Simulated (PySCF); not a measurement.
# C5H3F3O: runs on many settings

Aim: see how C5H3F3O (`O=C(C1C=C1)C(F)(F)F`) answers to the choice of functional, basis, grid and SCF options, and what happens with inputs that are wrong on purpose.

Computed with PySCF 2.14.0, with density-fitted response routines of our own, on a single molecule, in the gas phase or a continuum. Atoms count from 0, in the outputs and in this text.

### 1 Starting geometry

12 atoms, charge 0, multiplicity 1; geometry from: GFN2-xTB.

Bonds of the start (Å): O0–C1 1.20, C1–C2 1.46, C2–C3 1.53, C3–C4 1.29, C1–C5 1.56, C5–F6 1.34, C5–F7 1.33, C5–F8 1.34, C4–C2 1.52, C2–H9 1.08, C3–H10 1.06, C4–H11 1.06.

### 2 Shielding tensors: PBE0/pcSseg-1

The job: settings as JSON, then the geometry in Å.

```
{"job": {"kind": "nmr", "xc": "PBE0", "basis": "pcSseg-1"}, "charge": 0, "multiplicity": 1}
O      0.957153    -1.485204    -0.479865
C      0.632985    -0.406202    -0.061567
C     -0.709294     0.171815    -0.059840
C     -1.671129    -0.273411    -1.156621
C     -1.891444    -0.789624     0.000158
C      1.693793     0.549394     0.564681
F      1.749502     1.711681    -0.109169
F      2.918311     0.034167     0.576389
F      1.372476     0.859844     1.833063
H     -0.802211     1.164702     0.365958
H     -1.850629    -0.124693    -2.190548
H     -2.398315    -1.413155     0.691336
```

With the program's defaults for keys left out, this is: GIAO PBE0/pcSseg-1 NMR shielding, non-relativistic, gas phase.

Started as:

```sh
$ OMP_NUM_THREADS=1 python probes_run.py task.json out
```

This one command runs all jobs of the session in turn.

The log of the run:

```text
coarse grid: 11640 points
cycle   1  E = -566.0301432211  dE =  1.794e+00  |g| = 1.158e+00  |ddm| = 3.241e+00
cycle   2  E = -565.3061508913  dE =  7.240e-01  |g| = 2.330e+00  |ddm| = 2.706e+00
cycle   3  E = -566.2583177209  dE = -9.522e-01  |g| = 2.819e-01  |ddm| = 2.155e+00
cycle   4  E = -566.2704312763  dE = -1.211e-02  |g| = 1.320e-01  |ddm| = 3.085e-01
cycle   5  E = -566.2733437118  dE = -2.912e-03  |g| = 1.639e-02  |ddm| = 1.087e-01
cycle   6  E = -566.2733984768  dE = -5.476e-05  |g| = 5.773e-03  |ddm| = 1.768e-02
cycle   7  E = -566.2734048740  dE = -6.397e-06  |g| = 1.594e-03  |ddm| = 6.513e-03
final grid: 118176 points
cycle   8  E = -566.3573039332  dE = -2.662e-05  |g| = 1.355e-02  |ddm| = 3.061e-02
cycle   9  E = -566.3572009385  dE =  1.030e-04  |g| = 2.728e-02  |ddm| = 3.121e-02
cycle  10  E = -566.3573381409  dE = -1.372e-04  |g| = 2.041e-03  |ddm| = 2.195e-02
cycle  11  E = -566.3573389646  dE = -8.237e-07  |g| = 2.435e-04  |ddm| = 1.871e-03
cycle  12  E = -566.3573389701  dE = -5.455e-09  |g| = 1.385e-04  |ddm| = 2.229e-04
cycle  13  E = -566.3573389732  dE = -3.114e-09  |g| = 2.803e-05  |ddm| = 1.137e-04
cycle  14  E = -566.3573389733  dE = -1.372e-10  |g| = 8.174e-06  |ddm| = 3.213e-05
converged SCF energy = -566.3573389733

GIAO shielding tensors (ppm)
atom      isotropic    diamagn.    paramagn.     s11        s22        s33       span
  0 O     -294.214     398.052    -692.265   -864.461   -422.319    404.138   1268.599
  1 C      -14.779     247.861    -262.640   -121.125     -6.435     83.223    204.347
  2 C      165.465     244.253     -78.789    114.674    135.477    246.244    131.570
  3 C       78.551     254.271    -175.720    -54.055    122.397    167.312    221.367
  4 C       78.577     254.269    -175.692    -54.056    122.470    167.315    221.370
  5 C       60.630     245.958    -185.329     46.666     52.775     82.448     35.782
  6 F      258.851     474.047    -215.196    172.517    257.745    346.291    173.774
  7 F      277.859     468.007    -190.148    200.697    287.639    345.240    144.544
  8 F      258.958     474.079    -215.121    172.477    257.778    346.619    174.142
  9 H       29.012      30.188      -1.176     22.711     29.873     34.452     11.741
 10 H       25.125      31.700      -6.574     22.995     24.259     28.123      5.127
 11 H       25.127      31.696      -6.569     22.994     24.263     28.125      5.131
```

Run time: 24 s. Hardware: 1 thread of Arm Neoverse V1, shared host; peak memory 0.74 GiB.

The references, computed at this level on geometries of the same kind, shield at (ppm): ¹H TMS 31.72, ¹³C TMS 186.9, ¹⁹F CFCl3 170.9, ¹⁷O H2O 336.1. Their shielding less the atom's gives the shift. The references are single molecules in the gas phase, so shifts against H2O, NH3, PH3, H3PO4 or CFCl3 are not on the usual liquid scales and can be off by tens of ppm. Atoms listed in one row are averaged.

```
     atoms                               environment  σ (ppm)  δ (ppm)  δ scaled to CDCl3
        C1                    ketone carbonyl carbon    -14.8    201.7              194.9
        C5                                CF3 carbon     60.6    126.3              121.3
    C3, C4                                 alkene CH     78.6    108.4              103.8
        C2                three-membered-ring carbon    165.5     21.5               19.0
  H10, H11                  hydrogen on an alkene CH    25.13     6.59               6.32
        H9  hydrogen on a three-membered-ring carbon    29.01     2.71               2.66
        O0                             ketone oxygen   -294.2    630.3                  –
F6, F7, F8                   fluorine of a CF3 group    265.2    -94.3                  –
```

The scaled column applies a straight-line fit of computed shieldings to shifts measured in CDCl3; 19F shifts take a fit of their own (root-mean-square error 0.16 ppm for H, 1.9 ppm for C).

The run also stored atomic charges by several schemes (e):

```
     atoms  Mulliken    IAO  Hirshfeld  ESP fit
        O0     -0.32  -0.38      -0.22    -0.40
        C1      0.24   0.33       0.13     0.39
        C2     -0.28  -0.20      -0.07    -0.16
    C3, C4      0.01  -0.11      -0.01    -0.17
        C5      0.80   0.76       0.25     0.56
F6, F7, F8     -0.26  -0.27      -0.09    -0.20
```

Mayer bond orders: O0–C1 2.06, C1–C2 0.89, C2–C3 0.90, C3–C4 1.73, C1–C5 0.91, C5–F6 0.98, C5–F7 1.03, C5–F8 0.98, C4–C2 0.90.

Ring of atoms C2, C3, C4: NICS(0) -34.7, NICS(1) -7.9, NICS(1)zz -18.1 ppm (means of both faces).

In rings of three or four atoms NICS is ruled by the nearby σ bonds, so it says little on aromaticity.

Orbitals, density, ELF and potential are computed afterwards from the orbital file.

Frontier orbitals at PBE0/pcSseg-1, with the share of their density that lies nearest to each atom:

```
orbital  energy (eV)                                  lies on
   HOMO        -7.99        O0 43 %; 5 C atoms about 9 % each
   LUMO        -1.62  C1 38 %; O0 28 %; C3, C4 about 7 % each
```

ELF in a plane through or near 5 of the atoms.

Ten even steps from '0' (0.00) to '9' (1.00):
```
0000000000000000000000000000
0000000000000000000000000000
0000000000000000000000000000
0000000000000000001431000000
0000000000000000007999300000
0000000233100000029999700000
0000000254200012259999600000
0000000134100235665898200000
0000110134433677877264100000
0000343422786883564775100000
0000343423785883564775100000
0000110134433677876254100000
0000000144100235665898200000
0000001366300012259999600000
0000001244200000029999700000
0000000011000000007998200000
0000000000000000000331000000
0000000000000000000000000000
0000000000000000000000000000
0000000000000000000000000000
```
The map spans 10.9 Å across and 8.4 Å up, centred on the molecule. Atoms in the plane (x, y in Å): C3 (1.9, -0.6), C4 (1.9, 0.6), C5 (-1.9, 0.0), H10 (2.4, -1.6), H11 (2.4, 1.6).

log10 of the density (e/Å³) in the same plane.

Ten even steps from '0' (-4.0) to '9' (1.8):
```
0000000000000000000000000000
0000000000000000000000000000
0000000000000000001111000000
0000000011000001122332100000
0000002233221122234444310000
0000023444433233345655321000
0000134555544444556765421000
0001345566555555667765431000
0012455666666666679865431100
0013456679766777777765431100
0013456678766777777765432100
0012455666666666679865431100
0001345566554555667765431000
0000134566544444556765421000
0000023455433233345655321000
0000012333321122234444310000
0000000111100001122332100000
0000000000000000001111000000
0000000000000000000000000000
0000000000000000000000000000
```
The map spans 10.9 Å across and 8.4 Å up, centred on the molecule. Atoms in the plane (x, y in Å): C3 (1.9, -0.6), C4 (1.9, 0.6), C5 (-1.9, 0.0), H10 (2.4, -1.6), H11 (2.4, 1.6).

On the surface of density 0.002 e/bohr³ the electrostatic potential runs from -1.41 V near O0 to 1.70 V near H10.

### 3 TDDFT and polarisability: PBE0/def2-SVPD

Same as in step 2 but for these lines:

```diff
@@ -1,2 +1,2 @@
-{"job": {"kind": "nmr", "xc": "PBE0", "basis": "pcSseg-1"}, "charge": 0, "multiplicity": 1}
+{"job": {"kind": "uv", "xc": "PBE0", "basis": "def2-SVPD", "nstates": 6, "ntriplets": 2}, "charge": 0, "multiplicity": 1}
 O      0.957153    -1.485204    -0.479865
```

With the program's defaults for keys left out, this is: TDDFT PBE0/def2-SVPD, vertical, gas phase, core orbitals frozen in the response.

The log of the run:

```text
coarse grid: 11640 points
cycle   1  E = -565.7002454174  dE =  1.727e+00  |g| = 1.099e+00  |ddm| = 5.496e+00
cycle   2  E = -564.9921004563  dE =  7.081e-01  |g| = 2.250e+00  |ddm| = 3.780e+00
cycle   3  E = -565.9168257098  dE = -9.247e-01  |g| = 2.712e-01  |ddm| = 2.958e+00
cycle   4  E = -565.9286967648  dE = -1.187e-02  |g| = 1.230e-01  |ddm| = 4.415e-01
cycle   5  E = -565.9313839525  dE = -2.687e-03  |g| = 1.491e-02  |ddm| = 1.405e-01
cycle   6  E = -565.9314297560  dE = -4.580e-05  |g| = 5.660e-03  |ddm| = 3.549e-02
cycle   7  E = -565.9314363515  dE = -6.595e-06  |g| = 1.478e-03  |ddm| = 1.069e-02
final grid: 118176 points
cycle   8  E = -566.0158622955  dE = -2.081e-05  |g| = 1.294e-02  |ddm| = 1.182e-01
cycle   9  E = -566.0157662079  dE =  9.609e-05  |g| = 2.588e-02  |ddm| = 4.139e-02
cycle  10  E = -566.0158945284  dE = -1.283e-04  |g| = 2.120e-03  |ddm| = 2.811e-02
cycle  11  E = -566.0158954407  dE = -9.122e-07  |g| = 2.305e-04  |ddm| = 2.874e-03
cycle  12  E = -566.0158954464  dE = -5.732e-09  |g| = 1.322e-04  |ddm| = 4.649e-04
cycle  13  E = -566.0158954497  dE = -3.275e-09  |g| = 2.500e-05  |ddm| = 1.965e-04
cycle  14  E = -566.0158954498  dE = -1.182e-10  |g| = 7.967e-06  |ddm| = 5.696e-05
converged SCF energy = -566.0158954498

Static polarisability (au): isotropic 60.077, principal 53.781 55.515 70.935

Singlet excitations
state   eV       nm        f      main configurations
  1   4.1949    295.6   0.00074   H->L 0.92
  2   5.6286    220.3   0.00056   H-1->L 0.90
  3   6.1080    203.0   0.01119   H->L+1 0.95
  4   6.5293    189.9   0.08259   H-2->L 0.51, H-2->L+1 0.47
  5   6.7769    183.0   0.13177   H-2->L+1 0.52, H-2->L 0.46
  6   7.2070    172.0   0.05543   H-1->L+1 0.81, H-3->L 0.10

Triplet excitations (Tamm-Dancoff, eV): 3.6167 4.3378
```

Wall time 38 s (1 thread of Arm Neoverse V1, shared host); peak memory 0.87 GiB.

The orbitals next to the gap, with their largest atomic shares:

```
orbital      eV                      atoms
 HOMO−3  -11.18  C4 25 %, C3 25 %, C2 16 %
 HOMO−2   -9.25  C2 34 %, O0 17 %, C4 16 %
 HOMO−1   -8.99  C3 26 %, C4 26 %, O0 24 %
   HOMO   -8.06  O0 39 %, C2 12 %, C1 12 %
   LUMO   -1.74   C1 33 %, O0 30 %, C2 7 %
 LUMO+1   -0.77  C4 37 %, C3 37 %, H10 7 %
 LUMO+2    0.81  C3 18 %, C4 18 %, C2 10 %
```

With each of the 6 states as a Gaussian band of 0.4 eV half-width at 1/e, the curve within the window shown has maxima at 184 nm (ε 8,400) L/(mol cm). Beyond the last state computed it falls off for lack of states. The curve at chosen wavelengths:

nm, ε (L/mol/cm) and a bar:
```
      165       1478 #####
      172       4169 ###############
      179       7327 ##########################
      186       8318 ##############################
      194       5304 ###################
      201       2408 #########
      208        913 ###
      215        328 #
      222        115 
      229         40 
      237         12 
      244          4 
      251          2 
      258          3 
      265          7 
      272         13 
      280         21 
      287         27 
      294         30 
      301         29 
      308         25 
      315         20 
      323         13 
      330          9 
      337          6 
      344          3
```

Leading natural transition orbitals of singlet state 5: the hole lies on C2 39 %; O0 15 %; C3, C4 about 13 % each; the particle on C1 29 %; O0 17 %; C3, C4 about 14 % each.

Leading natural transition orbitals of singlet state 1: the hole lies on O0 60 %; C2, C5 about 9 % each; C1 7 %; the particle on C1 43 %; O0 30 %.

Ground-state properties from the same run:

```
           property  computed
  dipole moment (D)      3.77
polarisability (Å³)      8.90
 HOMO–LUMO gap (eV)      6.32
      −ε(HOMO) (eV)      8.06
```

### 4 J couplings: PBE0/pcseg-1

The job: settings as JSON, then the geometry in Å.

```
{"job": {"kind": "j", "xc": "PBE0", "basis": "pcseg-1", "scf": {"max_cycle": 65}}, "charge": 0, "multiplicity": 1}
O      0.506334    -0.785673    -0.253849
C      0.334849    -0.214881    -0.032569
C     -0.375217     0.090890    -0.031655
C     -0.884027    -0.144634    -0.611853
C     -1.000574    -0.417711     0.000084
C      0.896016     0.290629     0.298716
F      0.925487     0.905479    -0.057750
F      1.543787     0.018074     0.304910
F      0.726040     0.454857     0.969690
H     -0.424370     0.616127     0.193592
H     -0.978983    -0.065963    -1.158800
H     -1.268709    -0.747559     0.365717
```

Method: PBE0/pcseg-1 indirect spin-spin coupling, non-relativistic, gas phase.

The log of the run:

```text
final grid: 118176 points
cycle   1  E = -546.4540268112  dE =  3.693e+01  |g| = 3.335e+00  |ddm| = 9.884e+01
cycle   2  E = -542.1298572321  dE =  4.324e+00  |g| = 6.033e+00  |ddm| = 6.085e+02
cycle   3  E = -547.9718100801  dE = -5.842e+00  |g| = 7.736e-01  |ddm| = 6.103e+02
cycle   4  E = -548.0495228554  dE = -7.771e-02  |g| = 3.899e-01  |ddm| = 4.242e+01
cycle   5  E = -548.0702527171  dE = -2.073e-02  |g| = 5.931e-02  |ddm| = 7.528e+00
cycle   6  E = -548.0706506860  dE = -3.980e-04  |g| = 1.874e-02  |ddm| = 1.059e+00
cycle   7  E = -548.0706979561  dE = -4.727e-05  |g| = 3.982e-03  |ddm| = 3.906e-01
cycle   8  E = -548.0706999212  dE = -1.965e-06  |g| = 1.217e-03  |ddm| = 1.414e-01
cycle   9  E = -548.0707001078  dE = -1.865e-07  |g| = 2.916e-04  |ddm| = 4.305e-02
cycle  10  E = -548.0707001217  dE = -1.395e-08  |g| = 6.793e-05  |ddm| = 1.924e-02
cycle  11  E = -548.0707001226  dE = -8.795e-10  |g| = 1.663e-05  |ddm| = 4.354e-03
converged SCF energy = -548.0707001226

Indirect spin-spin couplings (Hz)
  i      j    bonds     total        FC       PSO       DSO        SD
  0 O    6 F    3    -14.001   -12.619    -4.124     1.575     1.166
  0 O    7 F    3     78.940    67.286    12.736    -0.706    -0.376
  0 O    8 F    3    -13.277   -11.812    -4.171     1.593     1.113
  0 O    9 H    3    -19.243   -23.605     1.658     2.704         -
  0 O   10 H    4     -3.083    -3.536    -0.033     0.486         -
  0 O   11 H    4     -3.077    -3.525    -0.031     0.479         -
  1 C    6 F    2      9.102    17.062    -9.008     2.971    -1.923
  1 C    7 F    2    -69.191   -62.069    -6.488     1.985    -2.619
  1 C    8 F    2      8.541    16.589    -9.085     2.960    -1.922
  1 C    9 H    2    -19.496   -16.234    -6.511     3.250         -
  1 C   10 H    3      1.774     2.416    -0.126    -0.516         -
  1 C   11 H    3      1.842     2.475    -0.123    -0.509         -
  2 C    6 F    3    153.700   159.746    -8.271     2.131     0.095
  2 C    7 F    3     49.199    50.466     0.744    -2.967     0.956
  2 C    8 F    3    154.294   160.427    -8.426     2.165     0.128
  2 C    9 H    1   -245.457  -261.749    -5.586    21.878         -
  2 C   10 H    2     18.045    18.323     2.274    -2.552         -
  2 C   11 H    2     18.024    18.296     2.280    -2.552         -
  3 C    6 F    4     -6.454    -5.917    -0.086    -0.706     0.255
  3 C    8 F    4      9.643    13.193    -1.746    -2.276     0.471
  3 C    9 H    2      3.323     5.451    -1.167    -0.962         -
  3 C   10 H    1   -384.060  -385.911   -14.022    15.874         -
  3 C   11 H    2     10.109     9.318     7.060    -6.270         -
  4 C    6 F    4      8.829    12.358    -1.716    -2.285     0.473
  4 C    8 F    4     -6.530    -5.985    -0.061    -0.714     0.231
  4 C    9 H    2      3.166     5.288    -1.165    -0.958         -
  4 C   10 H    2     10.246     9.454     7.064    -6.271         -
  4 C   11 H    1   -383.902  -385.758   -14.018    15.874         -
  5 C    6 F    1    343.164   363.093   -48.142    18.668     9.545
  5 C    7 F    1    240.420   275.882   -63.041    19.029     8.549
  5 C    8 F    1    341.117   361.023   -48.132    18.671     9.556
  5 C    9 H    3     16.710    14.660    -3.254     5.304         -
  5 C   10 H    4      0.196     0.480     0.809    -1.093         -
  5 C   11 H    4      0.181     0.464     0.812    -1.095         -
  6 F    7 F    2   -963.089  -801.971  -146.511    -0.418   -14.189
  6 F    8 F    2  -1032.520  -914.229   -84.412     0.470   -34.350
  6 F    9 H    4     32.308    33.284   -13.096    14.309    -2.189
  6 F   10 H    5      9.090     7.074     3.267    -2.055     0.804
  6 F   11 H    5      2.833     6.658     6.095    -9.848    -0.072
  7 F    8 F    2   -968.147  -805.284  -148.325    -0.415   -14.123
  7 F    9 H    4     10.711    18.362     6.043   -14.633     0.939
  7 F   10 H    5     -6.337    -1.336     3.965    -9.036     0.071
  7 F   11 H    5     -6.291    -1.330     3.954    -8.991     0.077
  8 F    9 H    4     33.602    34.614   -13.379    14.627    -2.259
  8 F   10 H    5      2.628     6.436     6.063    -9.807    -0.063
  8 F   11 H    5      9.376     7.340     3.336    -2.105     0.806
  9 H   10 H    3      3.087     7.279     7.323   -11.515         -
  9 H   11 H    3      3.081     7.277     7.339   -11.535         -
 10 H   11 H    3      0.101     5.300    16.458   -21.658         -
```

Wall time 21 s (1 thread of Arm Neoverse V1, shared host); peak memory 0.75 GiB.

It converged, yet the result is unsound: all coordinates were scaled by 0.529, as when Å and bohr are mixed up. Its HOMO lies at -2.02 eV, against -7.99 eV in step 2 (PBE0/pcSseg-1), a different level, so the two don't compare directly.

### 5 Excited states and response: HF/SBKJC-VDZ

The job: settings as JSON, then the geometry in Å.

```
{"job": {"kind": "uv", "xc": "HF", "basis": "SBKJC-VDZ", "nstates": 25, "ntriplets": 2, "tda": false, "max_iter": 2, "scf": {"max_cycle": 74}}, "charge": 0, "multiplicity": 1}
O      0.957153    -1.485204    -0.479865
C      0.632985    -0.406202    -0.061567
C     -0.709294     0.171815    -0.059840
C     -1.671129    -0.273411    -1.156621
C     -1.891444    -0.789624     0.000158
C      1.693793     0.549394     0.564681
F      1.749502     1.711681    -0.109169
F      2.918311     0.034167     0.576389
F      1.372476     0.859844     1.833063
H     -0.802211     1.164702     0.365958
H     -1.850629    -0.124693    -2.190548
H     -2.398315    -1.413155     0.691336
```

Method: TDDFT HF/SBKJC-VDZ, vertical, gas phase, core orbitals frozen in the response.

The log of the run:

```text
final grid: 118176 points
cycle   1  E = -115.4723524952  dE = -5.795e+00  |g| = 1.648e+00  |ddm| = 8.260e+00
cycle   2  E = -116.0559242059  dE = -5.836e-01  |g| = 5.952e-01  |ddm| = 4.245e+00
cycle   3  E = -116.1224749904  dE = -6.655e-02  |g| = 9.739e-02  |ddm| = 7.625e-01
cycle   4  E = -116.1255486849  dE = -3.074e-03  |g| = 3.184e-02  |ddm| = 3.673e-01
cycle   5  E = -116.1260351290  dE = -4.864e-04  |g| = 1.242e-02  |ddm| = 1.578e-01
cycle   6  E = -116.1260824443  dE = -4.732e-05  |g| = 4.091e-03  |ddm| = 4.135e-02
cycle   7  E = -116.1260990377  dE = -1.659e-05  |g| = 1.710e-03  |ddm| = 2.617e-02
cycle   8  E = -116.1261007753  dE = -1.738e-06  |g| = 5.948e-04  |ddm| = 8.243e-03
cycle   9  E = -116.1261010336  dE = -2.583e-07  |g| = 1.597e-04  |ddm| = 3.780e-03
cycle  10  E = -116.1261010495  dE = -1.589e-08  |g| = 3.701e-05  |ddm| = 8.955e-04
cycle  11  E = -116.1261010501  dE = -5.471e-10  |g| = 1.594e-05  |ddm| = 1.117e-04
converged SCF energy = -116.1261010501

Static polarisability (au): isotropic 46.429, principal 41.937 44.628 52.721

Singlet excitations
state   eV       nm        f      main configurations
  1   4.7496    261.0   0.00080   H-2->L 0.65, H->L 0.20
  2   7.1236    174.0   0.03813   H->L 0.67, H-2->L 0.13
  3   7.3898    167.8   0.11109   H->L+1 0.79
  4   7.5810    163.5   0.03812   H-1->L+1 0.72, H-1->L 0.23
  5   8.1379    152.4   0.29083   H-1->L 0.70, H-1->L+1 0.23
  6   8.5099    145.7   0.00023   H-3->L+1 0.57, H-2->L+1 0.20, H-3->L 0.08
  7   9.5767    129.5   0.00751   H-5->L 0.58, H-3->L 0.09
  8  10.4564    118.6   0.01129   H->L+4 0.51, H->L+3 0.41
  9  10.6747    116.1   0.01022   H-3->L 0.44, H-2->L+1 0.17, H-9->L 0.10
 10  10.7614    115.2   0.00001   H->L+2 0.82, H->L+5 0.09
 11  10.8902    113.8   0.21709   H-4->L 0.79
 12  11.2549    110.2   0.08522   H->L+3 0.47, H->L+4 0.38
 13  11.3376    109.4   0.00144   H-2->L+1 0.38, H->L+5 0.19, H-3->L+1 0.16
 14  11.5979    106.9   0.10774   H-1->L+3 0.56, H-2->L+1 0.09
 15  11.6049    106.8   0.00894   H->L+5 0.37, H-1->L+3 0.19, H-3->L 0.08
 16  12.1032    102.4   0.00714   H-1->L+4 0.79, H-1->L+3 0.11
 17  12.1100    102.4   0.03889   H-1->L+2 0.93
 18  12.1507    102.0   0.04459   H-2->L+4 0.36, H-2->L+3 0.29, H->L+6 0.12
 19  12.7396     97.3   0.01180   H->L+8 0.37, H->L+10 0.25, H->L+7 0.18
 20  12.8817     96.2   0.02750   H-9->L 0.47, H->L+5 0.10, H-3->L 0.09
 21  13.2912     93.3   0.04489   H-1->L+5 0.66, H-2->L+3 0.10
 22  13.4730     92.0   0.28223   H-2->L+3 0.40, H-1->L+5 0.11, H-2->L+4 0.10
 23  13.7252     90.3   0.00567   H-2->L+2 0.52, H-3->L+2 0.15, H-1->L+8 0.13
 24  13.9547     88.8   0.07622   H-4->L+1 0.79
 25  13.9648     88.8   0.02487   H-1->L+8 0.60

Triplet excitations (Tamm-Dancoff, eV): 3.7141 4.1773
```

Run time: 2.5 s. Hardware: 1 thread of Arm Neoverse V1, shared host.

Why it failed: The SCF converged, but the response equations did not within 2 iterations. Cure: allow more iterations. Numbers from the part that failed are no properties of the molecule.

[end of part 1 of 2]
